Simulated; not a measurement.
# NaBe4: a trial structure relaxed, part 3 of 3

Where does this trial cell of NaBe4 go when cell and atoms are let free?

DFT PBE, scalar-relativistic, plane waves, PAW. The steps go on from the part before.

## Step 4: Relaxation on the finer mesh

The end of the coarse run is made exact in the group found at a tolerance of 0.06 Å and reduced to its primitive cell.

File input.yaml:

```yaml
crystal:
  lattice:
    - [4.2921309152, 0.0, 0.0]
    - [0.0, 4.2921309152, 0.0]
    - [0.0, 0.0, 4.2921309152]
  atoms:
    - { symbol: Na, position: [0.0, 0.0, 0.0] }
    - { symbol: Be, position: [0.5, 0.0, 0.0] }
    - { symbol: Be, position: [0.0, 0.5, 0.0] }
    - { symbol: Be, position: [0.0, 0.0, 0.5] }
    - { symbol: Be, position: [0.5, 0.5, 0.5] }
basis:
  ecutwfc: 420
kpoints:
  mp_grid: { grid: [10, 10, 10] }
hamiltonian:
  xc: pbe
scf:
  occupations: { method: gaussian, width: 0.1 }
output:
  forces: true
  stress: true
  eigenvalues: true
  write_density: true
  write_potential: true
  elf: true
  volumetric_format: npy
relax:
  adjacent_minimum: "off"
  f_tol: 0.01
  max_steps: 80
  cell: { stress_tol: 0.05 }
```

Command:

```
$ dft run input.yaml --threads 1 --pin off --max-ram 2560MiB --backend cpu --events-out ev --progress --plain --runs-dir out
```

Standard output:

```text
Warning: RAYON_NUM_THREADS=1 ignored (pool sized by the plan → 1); use --threads N
Engine: dft, aarch64-unknown-linux-gnu
Pseudopotentials: kind: paw
Pseudopotential: Na, paw, valence charge 9, recommended cutoff 420 eV (normal), Na.paw
Pseudopotential: Be, paw, valence charge 2, recommended cutoff 420 eV (normal), Be.paw
Functional definition: PBE
  parameter kappa = 0.804
  parameter beta = 0.06672455060314922
  exchange = pbe_x(kappa = kappa, mu = beta*pi^2/3)
  correlation = pbe_c(beta = beta)
Crystal: 5 atoms, lattice volume = 79.071 Å³
Basis set: ecut = 420 eV, 1551 PW (Γ), exchange–correlation on 60×60×60 points (8 copies of the dense FFT grid, shifted against one another)
Bands: 14, of which v1, the nominal top of the filled ones, is band 9 counted from 1 (8 counted from 0)
Symmetry: 48 space group operations
Space group: Pm-3m (ITA 221), of the structure as read, at distance tolerance 4.3e-5 Å
k-points: 56 of 1000
Non-local potential: Na, projectors of the file, l = 0: 3, l = 1: 2, l = 2: 1
Non-local potential: Be, projectors of the file, l = 0: 2, l = 1: 2, l = 2: 1
PAW form: soft (Blöchl's): semilocal exchange-correlation on the pseudo side does not see the compensation charge
PAW one-centre angular grid: Na, 110 points (default); XC on 64 Gauss nodes
PAW one-centre angular grid: Be, 110 points (default); XC on 64 Gauss nodes
Initial density: superposition of atomic densities (neutral atoms: chi_scale 0, normalization atom), corrected by the library's trained network
Initial wavefunctions: pseudopotential atomic-orbital guess
Functional: x = pbe(κ = 0.804, μ = 0.2195149727645171), c = pbe(β = 0.06672455060314922)
SCF iter   1: F=—  HF=-1846.913238 eV  |F-HF|=—  |Δ(HF+E_count)|=         —  Δρ=9.67e-3  dr2=2.34e-1  ethr=1.77e-3  ⟨swp⟩=5.7  Hψ=4352  notcnv=0
preconditioner: auto → Kerker (q_TF=auto, 2.112 Å⁻¹)  [metal: Δε(μ)=0.025 eV  Ē_g=5.393 eV  σ=0.100 eV  W_gap=0.14  n_scr=18 (ndim 8)  ℏωp=12.5 eV  f_vac=0.000  D(μ)=2.22/eV (n_scr^D=18)]
SCF iter   2: F=—  HF=-1846.868379 eV  |F-HF|=—  |Δ(HF+E_count)|=   4.49e-2  Δρ=4.90e-3  dr2=6.90e-2  ethr=1.38e-3  ⟨swp⟩=1.0  Hψ=1233  notcnv=0  defer=4
SCF iter   3: F=—  HF=-1846.850605 eV  |F-HF|=—  |Δ(HF+E_count)|=   1.78e-2  Δρ=1.89e-3  dr2=1.80e-3  ethr=4.06e-4  ⟨swp⟩=2.1  Hψ=1088  notcnv=0  defer=6
SCF iter   4: F=—  HF=-1846.849637 eV  |F-HF|=—  |Δ(HF+E_count)|=   9.68e-4  Δρ=5.33e-4  dr2=3.88e-4  ethr=1.06e-5  ⟨swp⟩=2.0  Hψ=973  notcnv=0  defer=6
SCF iter   5: F=—  HF=-1846.849522 eV  |F-HF|=—  |Δ(HF+E_count)|=   1.15e-4  Δρ=2.15e-4  dr2=3.48e-5  ethr=2.28e-6  ⟨swp⟩=2.9  Hψ=1264  notcnv=0  defer=6
SCF iter   6: F=—  HF=-1846.849405 eV  |F-HF|=—  |Δ(HF+E_count)|=   1.16e-4  Δρ=1.19e-5  dr2=5.64e-8  ethr=5.88e-10  ⟨swp⟩=9.4  Hψ=5838  notcnv=0
SCF iter   7: F=-1846.849405 eV  HF=-1846.849405 eV  |F-HF|=9.97e-10  |Δ(HF+E_count)|=   3.52e-8  Δρ=2.46e-6  dr2=6.49e-9  ethr=3.32e-10  ⟨swp⟩=5.0  Hψ=4125  notcnv=0
SCF 1 converged in 7 iterations: F = -1846.849405 eV  dr2 = 6.49e-9
relax step   1: F+E_penalty+E_count = -1846.84940541 eV  Δ(F+E_penalty+E_count) = +0.000e0 eV  max|allowed force component| = 1.565e-30 eV/Å  Δτ_max = 0.0000 Å  P = +0.392 GPa  Ω = 79.071 Å³  (7 SCF iters, dr2 threshold 1.00e-7 eV, accepted)
Crystal: 5 atoms, lattice volume = 79.424 Å³
Initial density: handed on by an earlier stage of this run
Initial wavefunctions: those handed on with the density
iter 1 solved again at ethr=1.29e-7 eV; its pass at ethr=3.10e-3 eV (dr2=2.19e-5 eV) is discarded
SCF iter   1: F=—  HF=-1846.850146 eV  |F-HF|=—  |Δ(HF+E_count)|=         —  Δρ=1.18e-4  dr2=1.77e-5  ethr=1.29e-7  ⟨swp⟩=2.0  Hψ=5147  notcnv=0
preconditioner: auto → Kerker (q_TF=auto, 2.110 Å⁻¹)  [metal: Δε(μ)=0.054 eV  Ē_g=5.356 eV  σ=0.100 eV  W_gap=0.29  n_scr=18 (ndim 8)  ℏωp=12.5 eV  f_vac=0.000  D(μ)=2.25/eV (n_scr^D=18)]
SCF iter   2: F=—  HF=-1846.850068 eV  |F-HF|=—  |Δ(HF+E_count)|=   7.84e-5  Δρ=7.78e-5  dr2=7.72e-6  ethr=1.04e-7  ⟨swp⟩=1.0  Hψ=784  notcnv=0
SCF iter   3: F=-1846.850065 eV  HF=-1846.850065 eV  |F-HF|=1.49e-7  |Δ(HF+E_count)|=   2.93e-6  Δρ=1.04e-5  dr2=1.30e-7  ethr=2.26e-9  ⟨swp⟩=6.1  Hψ=4386  notcnv=0
SCF 2 converged in 3 iterations: F = -1846.850065 eV  dr2 = 1.30e-7
relax step   2: F+E_penalty+E_count = -1846.85006475 eV  Δ(F+E_penalty+E_count) = -6.593e-4 eV  max|allowed force component| = 4.240e-31 eV/Å  Δτ_max = 0.0000 Å  P = +0.249 GPa  Ω = 79.424 Å³  energy of the carried Pulay correction = -4.470e-5 eV  (3 SCF iters, dr2 threshold 3.84e-7 eV, accepted)
Crystal: 5 atoms, lattice volume = 80.045 Å³
iter 1 solved again at ethr=4.20e-7 eV; its pass at ethr=3.10e-3 eV (dr2=7.13e-5 eV) is discarded
SCF iter   1: F=—  HF=-1846.850533 eV  |F-HF|=—  |Δ(HF+E_count)|=         —  Δρ=2.07e-4  dr2=5.61e-5  ethr=4.20e-7  ⟨swp⟩=2.0  Hψ=5134  notcnv=0
preconditioner: auto → Kerker (q_TF=auto, 2.107 Å⁻¹)  [metal: Δε(μ)=0.057 eV  Ē_g=5.326 eV  σ=0.100 eV  W_gap=0.30  n_scr=18 (ndim 8)  ℏωp=12.5 eV  f_vac=0.000  D(μ)=2.23/eV (n_scr^D=18)]
SCF iter   2: F=—  HF=-1846.850480 eV  |F-HF|=—  |Δ(HF+E_count)|=   5.28e-5  Δρ=1.36e-4  dr2=2.42e-5  ethr=3.30e-7  ⟨swp⟩=1.0  Hψ=784  notcnv=0
SCF iter   3: F=—  HF=-1846.850471 eV  |F-HF|=—  |Δ(HF+E_count)|=   9.20e-6  Δρ=1.91e-5  dr2=4.52e-7  ethr=1.42e-7  ⟨swp⟩=2.6  Hψ=1033  notcnv=0
SCF iter   4: F=-1846.850471 eV  HF=-1846.850471 eV  |F-HF|=1.82e-8  |Δ(HF+E_count)|=   2.44e-7  Δρ=5.68e-6  dr2=2.37e-8  ethr=9.11e-10  ⟨swp⟩=8.3  Hψ=5268  notcnv=0
SCF 3 converged in 4 iterations: F = -1846.850471 eV  dr2 = 2.37e-8
  Residual-converged pass: ⟨swp⟩=1.0  Hψ=1009  notcnv=0  max |occ|·‖R‖ = 7.0e-9 eV (tolerance 1.0e-8 eV)  dr2=2.37e-8  dr2_onsite=4.79e-9  max |Δocc| = 2.7e-10
relax step   3: F+E_penalty+E_count = -1846.85047058 eV  Δ(F+E_penalty+E_count) = -4.058e-4 eV  max|allowed force component| = 3.287e-31 eV/Å  Δτ_max = 0.0000 Å  P = +0.003 GPa  Ω = 80.045 Å³  energy of the carried Pulay correction = -1.229e-4 eV  (4 SCF iters, dr2 threshold 1.55e-7 eV, accepted)
Initial wavefunctions: pseudopotential atomic-orbital guess (no wavefunctions were taken with the density)
iter 1 solved again at ethr=1.73e-6 eV; its pass at ethr=3.10e-3 eV (dr2=2.94e-4 eV) is discarded
SCF iter   1: F=—  HF=-1846.850479 eV  |F-HF|=—  |Δ(HF+E_count)|=         —  Δρ=1.95e-4  dr2=6.74e-7  ethr=1.73e-6  ⟨swp⟩=2.0  Hψ=6140  notcnv=0
eigensolver tolerance schedule: the retry pair's looser diagonalisation over-reported the residual by 435.24 of it (diagonalisation noise at 0.32 of the residual, at the tolerance the schedule requests for it); recorded, not acted on — ethr = c·dr2/N_el stays at c = 1.0e-1
preconditioner: auto → Kerker (q_TF=auto, 2.107 Å⁻¹)  [metal: Δε(μ)=0.058 eV  Ē_g=5.325 eV  σ=0.100 eV  W_gap=0.31  n_scr=18 (ndim 8)  ℏωp=12.5 eV  f_vac=0.000  D(μ)=2.23/eV (n_scr^D=18)]
SCF iter   2: F=—  HF=-1846.850552 eV  |F-HF|=—  |Δ(HF+E_count)|=   7.30e-5  Δρ=9.84e-5  dr2=1.70e-7  ethr=3.96e-9  ⟨swp⟩=2.0  Hψ=1218  notcnv=0
SCF iter   3: F=—  HF=-1846.850589 eV  |F-HF|=—  |Δ(HF+E_count)|=   3.66e-5  Δρ=3.41e-6  dr2=7.69e-9  ethr=9.99e-10  ⟨swp⟩=2.1  Hψ=1051  notcnv=0
SCF iter   4: F=—  HF=-1846.850589 eV  |F-HF|=—  |Δ(HF+E_count)|=   2.87e-8  Δρ=6.46e-7  dr2=1.42e-10  ethr=4.52e-11  ⟨swp⟩=2.2  Hψ=1052  notcnv=0
SCF iter   5: F=-1846.850589 eV  HF=-1846.850589 eV  |F-HF|=1.82e-12  |Δ(HF+E_count)|=  1.14e-12  Δρ=2.04e-7  dr2=2.44e-11  ethr=1.00e-12  ⟨swp⟩=5.1  Hψ=2906  notcnv=0
SCF 4 converged in 5 iterations: F = -1846.850589 eV  dr2 = 2.44e-11
relax step   4: F+E_penalty+E_count = -1846.85058902 eV  Δ(F+E_penalty+E_count) = -1.184e-4 eV  max|allowed force component| = 9.401e-31 eV/Å  Δτ_max = 0.0000 Å  P = +0.004 GPa  Ω = 80.045 Å³  stress off target by 3.79e-3 GPa  SCF on the basis re-selected at this cell (its energy is not comparable with the rows above)  (5 SCF iters)
basis re-selected at this cell: Δ(F+E_penalty+E_count) = -1.184e-4 eV, ΔP = +0.001 GPa vs the last step (what re-selecting the basis moved, of the pressure what is left beyond the Pulay correction that the steps carried, after the strain that the cell walked since its last selection, with what the two solves' SCF thresholds leave and, on support functions, any second-order correction that the steps lacked; it is no measure of the basis error at this ecutwfc). This SCF's stress stands 3.79e-3 GPa from its target on what of the cell is left free (relax.cell.stress_tol is 5.00e-2 GPa) and its largest allowed force component is 9.40e-31 eV/Å (relax.f_tol is 1.00e-2 eV/Å): within both
SCF converged after 5 iterations
Free energy (F): -1846.850589 eV
Harris-Foulkes:  -1846.850589 eV  (|F-HF|=1.82e-12)
Internal energy: -1846.839461 eV  (E = F + TS)
E sigma→0 (E₀):  -1846.845025 eV
Entropy (-TS):   -0.011128 eV (-2.226 meV/atom)
Fermi energy:    3.463097 eV
--- Per-component energies (eV) ---
  E_band       = -220.213422
  E_kinetic    = 179.926889
  E_local      = -1593.706807  (includes V_loc(G=0)·N_el)
  E_nonlocal   = 136.503822
  E_hartree    = 609.838665
  E_xc         = -107.208886
  E_vxc        = -119.311897  (∫ρ·V_xc dr)
  E_paw        = -500.157581  (= ΣΔE_a)
  E_vpaw       = -43.302562  (= ΣTr[D̂ρ^β])
  E_aug_tail   = -0.000044  (compensation charges beyond the density's cutoff)
  E_ewald      = -572.035519
  E_smearing   = -0.011128  (= −TS)
  E_closure    = -0.000000  (closes the sum)
  Σ components = -1846.850589   (vs F -1846.850589, Δ=0.00e0)
--- Forces (eV/Å), atoms counted from 1 ---
  atom   1  Na    -0.00000000     0.00000000     0.00000000
  atom   2  Be    -0.00000000     0.00000000    -0.00000000
  atom   3  Be     0.00000000     0.00000000     0.00000000
  atom   4  Be    -0.00000000     0.00000000    -0.00000000
  atom   5  Be     0.00000000     0.00000000    -0.00000000
  max |Σ_I F_I| component: 5.59e-31 eV/Å
--- Stress (GPa, compression-positive) ---
        0.003788       0.000000      -0.000000
       -0.000000       0.003788       0.000000
       -0.000000       0.000000       0.003788
  P = ⅓ Tr σ = 0.0038 GPa (0.038 kbar)
--- Band table (eV; the first three rows and the last of 56) ---
  k-point 0: bands = ["-49.3505", "-21.3562", "-21.3562", "-21.3562", "-3.5538", "2.3778", "2.3778", "2.3778", "4.0309", "4.0309", "5.0276", "8.1201", "8.1201", "8.1201"]
  k-point 1: bands = ["-49.3505", "-21.3561", "-21.3561", "-21.3559", "-3.4826", "1.7830", "2.4488", "2.4488", "4.0856", "4.4355", "5.3406", "7.6735", "7.6735", "7.9134"]
  k-point 2: bands = ["-49.3506", "-21.3559", "-21.3559", "-21.3551", "-3.2694", "0.7980", "2.6616", "2.6616", "4.2481", "4.7947", "6.2937", "6.7613", "6.7613", "7.3845"]
  k-point 55: bands = ["-49.3512", "-21.3507", "-21.3507", "-21.3507", "1.2550", "1.2550", "1.2550", "1.3412", "1.8676", "1.8676", "1.8676", "2.4039", "9.2281", "9.2281"]
--- Relaxed structure (3 steps of the walk, 3 accepted, 1 SCFs on fresh bases) ---
  F+E_penalty+E_count = -1846.85058902 eV   max|allowed force component| = 9.401e-31 eV/Å   (the final SCF, on the basis selected at the relaxed cell)
  cell:  # Å, volume = 80.0448 Å³
    - [4.309673064944639, -5.015442563508426e-35, -1.6049416203226965e-35]
    - [-5.015442563508426e-35, 4.309673064944639, 0.0]
    - [-1.6049416203226965e-35, 0.0, 4.309673064944639]
  atoms:
    - { symbol: Na, position: [1.630319671710391e-34, 8.226383664593226e-36, 5.234971422924518e-36] }
    - { symbol: Be, position: [0.49999999999999994, 3.440124077920679e-35, 1.4957061208372769e-36] }
    - { symbol: Be, position: [-3.1409828537539115e-35, 0.49999999999999994, -9.7220897854287e-36] }
    - { symbol: Be, position: [4.3375477504217614e-35, -1.4209208147934474e-35, 0.49999999999999994] }
    - { symbol: Be, position: [0.49999999999999994, 0.49999999999999994, 0.49999999999999994] }
```

It took 13 s on 1 thread of Arm Neoverse V2, shared host; peak memory 0.35 GiB.

Step by step:

| step | E - E(step 1) (eV/cell) | largest force component (eV/Å) | pressure (GPa) | volume (Å³) |
| --- | --- | --- | --- | --- |
| 1 | 0.0000 | 0.0000 | 0.39 | 79.07 |
| 2 | -0.0007 | 0.0000 | 0.25 | 79.42 |
| 3 | -0.0011 | 0.0000 | 0.00 | 80.04 |
| 4 | -0.0012 | 0.0000 | 0.00 | 80.04 |

Step 1 is the start. Step 4 repeats the geometry before it on a plane-wave basis chosen anew for that cell, so its energy need not be comparable with the rows above.

|  | before | after | change |
| --- | --- | --- | --- |
| a (Å) | 4.292 | 4.310 | +0.4 % |
| b (Å) | 4.292 | 4.310 | +0.4 % |
| c (Å) | 4.292 | 4.310 | +0.4 % |
| volume (Å³/atom) | 15.81 | 16.01 | +1.2 % |
| shortest distance (Å) | 2.146 | 2.155 | +0.4 % |
| space group (0.01 Å) | Pm-3m | Pm-3m | same |

The run keeps the 48 symmetry operations of the start, so it could not have lowered the symmetry.

Density in a lattice plane of the grid's cell (edges 4.31 and 4.31 Å, at 0.000 of the third edge), which holds Na and Be.

Values in e/Å³, 12 rows by 12 columns:
```
10.54  4.62  0.51  0.16  0.18  0.16  0.12  0.16  0.18  0.16  0.51  4.62
 1.09  0.51  0.18  0.14  0.16  0.17  0.16  0.17  0.16  0.14  0.18  0.51
 0.19  0.16  0.14  0.13  0.12  0.12  0.12  0.12  0.12  0.13  0.14  0.16
 0.19  0.18  0.16  0.12  0.10  0.08  0.08  0.08  0.10  0.12  0.16  0.18
 0.13  0.16  0.17  0.12  0.08  0.06  0.06  0.06  0.08  0.12  0.17  0.16
 0.04  0.12  0.16  0.12  0.08  0.06  0.05  0.06  0.08  0.12  0.16  0.12
 0.13  0.16  0.17  0.12  0.08  0.06  0.06  0.06  0.08  0.12  0.17  0.16
 0.19  0.18  0.16  0.12  0.10  0.08  0.08  0.08  0.10  0.12  0.16  0.18
 0.19  0.16  0.14  0.13  0.12  0.12  0.12  0.12  0.12  0.13  0.14  0.16
 1.09  0.51  0.18  0.14  0.16  0.17  0.16  0.17  0.16  0.14  0.18  0.51
10.54  4.62  0.51  0.16  0.18  0.16  0.12  0.16  0.18  0.16  0.51  4.62
20.81 10.54  1.09  0.19  0.19  0.13  0.04  0.13  0.19  0.19  1.09 10.54
```
Columns run along the first of these edges and rows up along the second, over one cell in 12 and 12 even steps from the bottom left corner. Atoms in the plane (fractional): Na at (0.00, 0.00), Be at (0.50, 0.00), Be at (0.00, 0.50).

ELF in the same plane.

Ten even steps from ' ' (0.00) to '@' (0.65):
```
==**%%%%==..::++**==..      ..==**++::..==%%%%**
%%%%%%**::..--**%%**--......--**%%**--..::**%%%%
##**++::....==%%@@@@##++==++##@@@@%%==....::++**
::::....::==**%%@@@@@@%%##%%@@@@@@%%**==::....::
::::::--++##%%@@@@@@%%%%%%%%%%@@@@@@%%##++--::::
++++**##%%@@@@%%%%####******####%%%%@@@@%%##**++
==++##@@@@@@@@%%##**++======++**##%%@@@@@@@@##++
....--**%%@@%%##**==----------==**##%%@@%%**--..
      --**%%%%##++--::::::::::--++##%%%%**--    
      ::**%%%%**++--::::..::::--++**%%%%**::    
      --**%%%%##++--::::::::::--++##%%%%**--    
....--**%%@@%%##**==----------==**##%%@@%%**--..
==++##@@@@@@@@%%##**++======++**##%%@@@@@@@@##++
++++**##%%@@@@%%%%####******####%%%%@@@@%%##**++
::::::--++##%%@@@@@@%%%%%%%%%%@@@@@@%%##++--::::
::::....::==**%%@@@@@@%%##%%@@@@@@%%**==::....::
##**++::....==%%@@@@##++==++##@@@@%%==....::++**
%%%%%%**::..--**%%**--......--**%%**--..::**%%%%
==**%%%%==..::++**==..      ..==**++::..==%%%%**
::==##%%++..::==++--          --++==::..++%%##==
```
Columns run along the first of these edges and rows up along the second, over one cell in 24 and 20 even steps from the bottom left corner. Atoms in the plane (fractional): Na at (0.00, 0.00), Be at (0.50, 0.00), Be at (0.00, 0.50).

Both are smooth fields of the valence electrons: close to the nuclei they are not physical.

Maxima of ELF outside the ion cores: 0.68 beside Be, off the lines to its neighbours, 1.0 Å from Be; 0.58 on the Be–Be line, 1.1 Å from Be.

## Step 5: Changing settings: ecutwfc 200 eV

File input.yaml:

```yaml
crystal:
  lattice:
    - [4.3096730649, 0.0, 0.0]
    - [0.0, 4.3096730649, 0.0]
    - [0.0, 0.0, 4.3096730649]
  atoms:
    - { symbol: Na, position: [0.0, 0.0, 0.0] }
    - { symbol: Be, position: [0.5, 0.0, 0.0] }
    - { symbol: Be, position: [0.0, 0.5, 0.0] }
    - { symbol: Be, position: [0.0, 0.0, 0.5] }
    - { symbol: Be, position: [0.5, 0.5, 0.5] }
basis:
  ecutwfc: "200 eV"
kpoints:
  mp_grid: { grid: [10, 10, 10] }
hamiltonian:
  xc: pbe
scf:
  occupations: { method: gaussian, width: 0.1 }
output:
  forces: true
  eigenvalues: true
  stress: true
```

Command:

```
$ dft run input.yaml --threads 1 --pin off --max-ram 2560MiB --backend cpu --events-out ev --progress --plain --runs-dir out
```

Standard output (excerpt; [...] marks lines left out):

```text
Warning: basis.ecutwfc = 200 eV is below the records' recommended 420 eV, and the density's cutoff is lower with it unless basis.ecutrho_ratio is high enough to keep the records' density cutoff: compare with a run at a higher cutoff
Warning: RAYON_NUM_THREADS=1 ignored (pool sized by the plan → 1); use --threads N
[...]
Pseudopotentials: kind: paw
Pseudopotential: Na, paw, valence charge 9, recommended cutoff 420 eV (normal), Na.paw
Pseudopotential: Be, paw, valence charge 2, recommended cutoff 420 eV (normal), Be.paw
Functional definition: PBE
[...]
  atom   2  Be    -0.00000000    -0.00000000     0.00000000
  atom   3  Be    -0.00000000    -0.00000000     0.00000000
  atom   4  Be     0.00000000     0.00000000     0.00000000
  atom   5  Be     0.00000000    -0.00000000     0.00000000
[...]
--- Stress (GPa, compression-positive) ---
       -0.047429      -0.000000       0.000000
       -0.000000      -0.047429       0.000000
        0.000000       0.000000      -0.047429
  P = ⅓ Tr σ = -0.0474 GPa (-0.474 kbar)
--- Band table (eV; the first three rows and the last of 56) ---
  k-point 0: bands = ["-50.5605", "-22.1258", "-22.1258", "-22.1258", "-3.5434", "2.4026", "2.4026", "2.4026", "4.0831", "4.0831", "5.0643", "8.1695", "8.1695", "8.1695"]
[...]
```

Run time: 1.1 s. Hardware: 1 thread of Arm Neoverse V2, shared host; peak memory 0.27 GiB.

| run | ending | energy change | pressure (GPa) | gap (eV) | force (eV/Å) | cycles | time |
| --- | --- | --- | --- | --- | --- | --- | --- |
| step 4 | converged | 0 | 0.0 | 0.00 | 0.00 | - | 13 s |
| variant | converged | +628.6 meV/atom | 0.0 | 0.00 | 0.00 | 8 | 1.1 s |

Changing the cutoff moves the energy by +628.6 meV/atom. The lower cutoff gives the higher energy: the smaller basis describes the state less well. The log warns that the cutoff is under what these potentials recommend, so the shift is basis error. The variant is not converged in its settings.

## Step 6: Summary of results

The summary covers parts 1 to 3. Changes of volume or cell count from the first structure of part 1.

```
                              quantity                                                                      value
symmetry at the end (tolerance 0.05 Å)                                                space group Pm-3m (No. 221)
                     conventional cell  a = 4.310 Å, b = 4.310 Å, c = 4.310 Å, α = 90.00°, β = 90.00°, γ = 90.00°
                                volume                                                              16.01 Å³/atom
              energy over the elements                                                              +2.13 eV/atom
                       gap on the mesh                                                               none (metal)
```

What this shows: The space group Pm-3m (No. 221) is kept, and the volume per atom grows by 68.5 % from the first guess. The formation energy is positive, so the separate elements lie lower. No finished test with a distortion of lower symmetry is shown, so the end may be a saddle point.
